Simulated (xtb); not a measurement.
**HfNH3Cl2O (SMILES [NH2][Hf]([OH])([Cl])[Cl]) at GFN2-xTB**

Aim: a structure relaxation of HfNH3Cl2O. 

Program for the calculation: xtb 6.7.1.

1 further run of the same task is left out (set aside as unsound or not needed).

## Step 1: The molecule

The species is HfNH3Cl2O (8 atoms), meant as a singlet with charge 0. SMILES: `[NH2][Hf]([OH])([Cl])[Cl]`. The shape comes from GFN2-xTB, which is rough for such elements, and wasn't checked as a minimum. This is one conformer, not always the lowest. The run starts from this shape.

Bond lengths: N1–Hf2 1.995 Å, Hf2–O3 1.857 Å, Hf2–Cl4 2.285 Å, Hf2–Cl5 2.268 Å, N1–H6 1.022 Å, N1–H7 1.023 Å, O3–H8 0.964 Å. Angles: N1–Hf2–O3 105.3°, N1–Hf2–Cl4 122.7°, N1–Hf2–Cl5 103.9°, O3–Hf2–Cl4 97.3°, O3–Hf2–Cl5 121.3°, Cl4–Hf2–Cl5 107.8°, Hf2–N1–H6 120.3°, Hf2–N1–H7 115.5°, Hf2–O3–H8 115.4°, H6–N1–H7 106.3°.

## Step 2: A geometry optimisation at GFN2-xTB

The input, mol.coord:

```
$coord
      1.998253095963      0.909562978305      1.927067112848  n
     -0.177634255715      0.155429973750     -1.057963170872  hf
     -2.371077163090     -2.368866183525      0.005801459203  o
     -3.173662745480      2.902751608254     -2.514072738941  cl
      2.624791792583     -0.524380102322     -4.229244861435  cl
      1.373415152856      0.521564410397      3.713160656800  h
      3.808194983607      0.238143286225      1.828404511882  h
     -4.082261963462     -1.834187073823      0.326865927777  h
$end
```

Run with:

```bash
$ xtb mol.coord --opt vtight --gfn 2 --uhf 0 --parallel 1 | tee xtb.out
```

What it wrote:

```text
* xtb version 6.7.1
   ID    Z sym.   atoms
    1    7 n      1
    2   72 hf     2
    3    8 o      3
    4   17 cl     4, 5
    5    1 h      6-8

           -------------------------------------------------
          |                Calculation Setup                |
           -------------------------------------------------

          program call               : xtb mol.coord --opt vtight --gfn 2 --uhf 0 --parallel 1
          coordinate file            : mol.coord
          omp threads                :                     1

           -------------------------------------------------
          |                 G F N 2 - x T B                 |
           -------------------------------------------------

      * Hamiltonian:
        H0-scaling (s, p, d)           1.850000    2.230000    2.230000
        zeta-weighting                 0.500000
      * Dispersion:
        s8                             2.700000
        a1                             0.520000
        a2                             5.000000
        s9                             5.000000
      * Repulsion:
        kExp                           1.500000    1.000000
        rExp                           1.000000
      * Coulomb:
        alpha                          2.000000
        third order                    shell-resolved
        anisotropic                    true
        a3                             3.000000
        a5                             4.000000
        cn-shift                       1.200000
        cn-exp                         4.000000
        max-rad                        5.000000

          ...................................................
          :                      SETUP                      :
          :.................................................:
          :  # basis functions                  41          :
          :  # atomic orbitals                  38          :
          :  # shells                           16          :
          :  # electrons                        32          :
          :  max. iterations                   250          :
          :  Hamiltonian                  GFN2-xTB          :
          :  restarted?                      false          :
          :  GBSA solvation                  false          :
          :  PC potential                    false          :
          :  electronic temp.          300.0000000     K    :
          :  accuracy                    1.0000000          :
          :  -> integral cutoff          0.2500000E+02      :
          :  -> integral neglect         0.1000000E-07      :
          :  -> SCF convergence          0.1000000E-05 Eh   :
          :  -> wf. convergence          0.1000000E-03 e    :
          :  Broyden damping             0.4000000          :
          :  net charge                          0          :
          :  unpaired electrons                  0          :
          ...................................................

 iter      E             dE          RMSdq      gap      omega  full diag
   1     -7.1000572 -0.710006E+01  0.334E+01    0.33       0.0  T
   2    -15.6919590 -0.859190E+01  0.234E+01    9.71       1.0  T
   3    -17.5058730 -0.181391E+01  0.156E+01    7.68       1.0  T
[... 33 lines of this table left out ...]
  37    -19.3218247 -0.158523E-08  0.289E-04    2.74     122.3  T

   *** convergence criteria satisfied after 37 iterations ***

         #    Occupation            Energy/Eh            Energy/eV
      -------------------------------------------------------------
         1        2.0000           -1.0860478             -29.5529
       ...           ...                  ...                  ...
        10        2.0000           -0.4558311             -12.4038
        11        2.0000           -0.4507317             -12.2650
        12        2.0000           -0.4460664             -12.1381
[... 8 lines of this table left out ...]
        21                         -0.2489006              -6.7729
       ...                                ...                  ...
        38                          0.8216672              22.3587
      -------------------------------------------------------------
                  HL-Gap            0.1006060 Eh            2.7376 eV
             Fermi-level           -0.3555732 Eh           -9.6756 eV

 SCC (total)                   0 d,  0 h,  0 min,  0.030 sec
 SCC setup                      ...        0 min,  0.000 sec (  0.600%)
 Dispersion                     ...        0 min,  0.000 sec (  0.174%)
 classical contributions        ...        0 min,  0.000 sec (  0.070%)
 integral evaluation            ...        0 min,  0.003 sec (  9.392%)
 iterations                     ...        0 min,  0.022 sec ( 74.060%)
 molecular gradient             ...        0 min,  0.005 sec ( 15.155%)
 printout                       ...        0 min,  0.000 sec (  0.502%)

[... 3 lines left out ...]
         :: total energy             -19.243791347205 Eh    ::
[... 39 lines left out ...]
          :   energy convergence         0.1000000E-06 Eh   :
          :   grad. convergence          0.2000000E-03 Eh/α :
[... 26 lines left out ...]
 * total energy  :   -19.2437913 Eh     change       -0.3923830E-09 Eh
[... 18 lines left out ...]
 * total energy  :   -19.2437920 Eh     change       -0.6128531E-06 Eh
[... 18 lines left out ...]
 * total energy  :   -19.2437931 Eh     change       -0.1152077E-05 Eh
[... 16 lines left out ...]
 * total energy  :   -19.2437935 Eh     change       -0.3800688E-06 Eh
[... 18 lines left out ...]
 * total energy  :   -19.2437939 Eh     change       -0.4044852E-06 Eh
[... 17 lines left out ...]
 * total energy  :   -19.2437941 Eh     change       -0.2130666E-06 Eh
[... 16 lines left out ...]
 * total energy  :   -19.2437942 Eh     change       -0.1278418E-06 Eh
[... 15 lines left out ...]
 * total energy  :   -19.2437943 Eh     change       -0.5834143E-07 Eh
[... 4 lines left out ...]
   *** GEOMETRY OPTIMIZATION CONVERGED AFTER 8 ITERATIONS ***
[... 2 lines left out ...]
 total energy gain   :        -0.0000029 Eh       -0.0019 kcal/mol
[... 15 lines left out ...]
 final structure:
[... 35 lines left out ...]
          |                Final Singlepoint                |
[... 18 lines left out ...]
          :  -> SCF convergence          0.1000000E-05 Eh   :
          :  -> wf. convergence          0.1000000E-03 e    :
[... 10 lines left out ...]
   *** convergence criteria satisfied after 3 iterations ***
[... 16 lines left out ...]
 SCC (total)                   0 d,  0 h,  0 min,  0.010 sec
 SCC setup                      ...        0 min,  0.000 sec (  2.539%)
 Dispersion                     ...        0 min,  0.000 sec (  0.363%)
 classical contributions        ...        0 min,  0.000 sec (  0.156%)
 integral evaluation            ...        0 min,  0.003 sec ( 26.602%)
 iterations                     ...        0 min,  0.002 sec ( 22.139%)
 molecular gradient             ...        0 min,  0.005 sec ( 45.950%)
 printout                       ...        0 min,  0.000 sec (  2.106%)

         :::::::::::::::::::::::::::::::::::::::::::::::::::::
         ::                     SUMMARY                     ::
         :::::::::::::::::::::::::::::::::::::::::::::::::::::
         :: total energy             -19.243794299411 Eh    ::
         :: gradient norm              0.000030863541 Eh/a0 ::
         :: HOMO-LUMO gap              2.731770339275 eV    ::
         ::.................................................::
         :: SCC energy               -19.321853498274 Eh    ::
         :: -> isotropic ES            0.050582393346 Eh    ::
         :: -> anisotropic ES         -0.002850891164 Eh    ::
         :: -> anisotropic XC         -0.002014443272 Eh    ::
         :: -> dispersion             -0.005055716877 Eh    ::
         :: repulsion energy           0.078059198863 Eh    ::
         :: add. restraining           0.000000000000 Eh    ::
         :: total charge              -0.000000000000 e     ::
         :::::::::::::::::::::::::::::::::::::::::::::::::::::

           -------------------------------------------------
          |                Property Printout                |
           -------------------------------------------------

    * Orbital Energies and Occupations

         #    Occupation            Energy/Eh            Energy/eV
      -------------------------------------------------------------
         1        2.0000           -1.0860317             -29.5524
       ...           ...                  ...                  ...
         4        2.0000           -0.6668401             -18.1456
         5        2.0000           -0.5871011             -15.9758
         6        2.0000           -0.5461654             -14.8619
[... 20 lines of this table left out ...]
        27                          0.0337215               0.9176
       ...                                ...                  ...
        38                          0.8260432              22.4778
      -------------------------------------------------------------
                  HL-Gap            0.1003907 Eh            2.7318 eV
             Fermi-level           -0.3555819 Eh           -9.6759 eV

     #   Z          covCN         q      C6AA      α(0)
     1   7 n        2.465    -0.491    33.124     8.547
     2  72 hf       3.144     1.058   134.325    24.949
     3   8 o        1.503    -0.604    25.383     6.794
[... 4 lines of this table left out ...]
     8   1 h        0.977     0.332     0.620     1.230

 Mol. C6AA /au·bohr⁶  :       2088.797187
 Mol. C8AA /au·bohr⁸  :     125795.092986
 Mol. α(0) /au        :         76.916570

Wiberg/Mayer (AO) data.
largest (>0.10) Wiberg bond orders for each atom

 ---------------------------------------------------------------------------
     #   Z sym  total        # sym  WBO       # sym  WBO       # sym  WBO
 ---------------------------------------------------------------------------
     1   7 n    3.088 --     2 hf   1.024     6 h    0.903     7 h    0.903
     2  72 hf   3.951 --     1 n    1.024     3 o    0.978     5 cl   0.912
                             4 cl   0.895
     3   8 o    2.054 --     2 hf   0.978     8 h    0.846
     4  17 cl   1.139 --     2 hf   0.895
     5  17 cl   1.154 --     2 hf   0.912
     6   1 h    0.962 --     1 n    0.903
     7   1 h    0.962 --     1 n    0.903
     8   1 h    0.890 --     3 o    0.846
 ---------------------------------------------------------------------------

Topologies differ in total number of bonds
Writing topology from bond orders to xtbtopo.mol

molecular dipole:
                 x           y           z       tot (Debye)
 q only:        0.133      -0.141       1.415
   full:        0.003      -0.326       1.362       3.559
molecular quadrupole (traceless):
                xx          xy          yy          xz          yz          zz
 q only:        3.153       3.206      -1.573       1.802       1.568      -1.580
  q+dip:        2.863       4.121      -2.573       3.402       1.217      -0.290
   full:        2.782       3.673      -1.893       2.334       1.201      -0.888

           -------------------------------------------------
          |                Geometry Summary                 |
           -------------------------------------------------

      molecular mass/u    :      282.4207843
   center of mass at/Å    :       -0.1145702       0.1637623      -0.7377555
  moments of inertia/u·Å² :        0.2358817E+03   0.3199872E+03   0.4186514E+03
rotational constants/cm⁻¹ :        0.7146646E-01   0.5268221E-01   0.4026651E-01

 * 7 selected distances

     #   Z          #   Z                                           value/Å
     1   7 n        2  72 hf                                      1.9953397
     2  72 hf       3   8 o                                       1.8572246
     2  72 hf       4  17 cl                                      2.2841267 (max)
     2  72 hf       5  17 cl                                      2.2688744
     1   7 n        6   1 h                                       1.0216390
     1   7 n        7   1 h                                       1.0226151
     3   8 o        8   1 h                                       0.9641260 (min)

 * 5 distinct bonds (by element types)

   Z      Z             #   av. dist./Å        max./Å        min./Å
   1 H    7 N           2     1.0221271     1.0226151     1.0216390
   1 H    8 O           1     0.9641260     0.9641260     0.9641260
   7 N   72 Hf          1     1.9953397     1.9953397     1.9953397
   8 O   72 Hf          1     1.8572246     1.8572246     1.8572246
  17 Cl  72 Hf          2     2.2765006     2.2841267     2.2688744

optimized geometry written to: xtbopt.coord

           -------------------------------------------------
          | TOTAL ENERGY              -19.243794299411 Eh   |
          | GRADIENT NORM               0.000030863541 Eh/α |
          | HOMO-LUMO GAP               2.731770339275 eV   |
           -------------------------------------------------

------------------------------------------------------------------------
------------------------------------------------------------------------
 total:
 * wall-time:     0 d,  0 h,  0 min,  0.189 sec
 *  cpu-time:     0 d,  0 h,  0 min,  0.185 sec
 * ratio c/w:     0.980 speedup
 SCF:
 * wall-time:     0 d,  0 h,  0 min,  0.030 sec
 *  cpu-time:     0 d,  0 h,  0 min,  0.029 sec
 * ratio c/w:     0.983 speedup
 ANC optimizer:
 * wall-time:     0 d,  0 h,  0 min,  0.138 sec
 *  cpu-time:     0 d,  0 h,  0 min,  0.135 sec
 * ratio c/w:     0.978 speedup
```

Standard error:

```text
normal termination of xtb
```

It took 0.23 s on 1 thread of Intel Xeon at 2.70GHz, shared host.

Steps, from the record of the run:

```
step  energy from the first frame kept (eV)
   0                                 0.0000
   1                                 0.0000
   2                                 0.0000
   3                                -0.0001
   4                                -0.0001
   5                                -0.0001
   6                                -0.0001
   7                                -0.0001
```

After the run. Bond lengths: N1–Hf2 1.995 Å, Hf2–O3 1.857 Å, Hf2–Cl4 2.284 Å, Hf2–Cl5 2.269 Å, N1–H6 1.022 Å, N1–H7 1.023 Å, O3–H8 0.964 Å. Angles: N1–Hf2–O3 105.1°, N1–Hf2–Cl4 123.4°, N1–Hf2–Cl5 103.7°, O3–Hf2–Cl4 97.2°, O3–Hf2–Cl5 121.5°, Cl4–Hf2–Cl5 107.5°, Hf2–N1–H6 120.1°, Hf2–N1–H7 115.4°, Hf2–O3–H8 115.3°, H6–N1–H7 106.3°.

## Step 3: Summary of results

Level: GFN2-xTB.

```
                      quantity          value
       total energy at the end   -19.24379 Eh
                 dipole moment         3.56 D
                   HOMO energy      -11.04 eV
                   LUMO energy       -8.31 eV
                 HOMO–LUMO gap        2.73 eV
             dispersion energy  -13.27 kJ/mol
mean polarisability (D4 model)     76.9 bohr³
```

What this shows: At the final geometry: Bond lengths: N1–Hf2 1.995 Å, Hf2–O3 1.857 Å, Hf2–Cl4 2.284 Å, Hf2–Cl5 2.269 Å, N1–H6 1.022 Å, N1–H7 1.023 Å, O3–H8 0.964 Å. Angles: N1–Hf2–O3 105.1°, N1–Hf2–Cl4 123.4°, N1–Hf2–Cl5 103.7°, O3–Hf2–Cl4 97.2°, O3–Hf2–Cl5 121.5°, Cl4–Hf2–Cl5 107.5°, Hf2–N1–H6 120.1°, Hf2–N1–H7 115.4°, Hf2–O3–H8 115.3°, H6–N1–H7 106.3°. The optimisation took 8 steps and changed the energy by -0.000 eV. Mulliken charges run from -0.60 on O3 to +1.06 on Hf2.
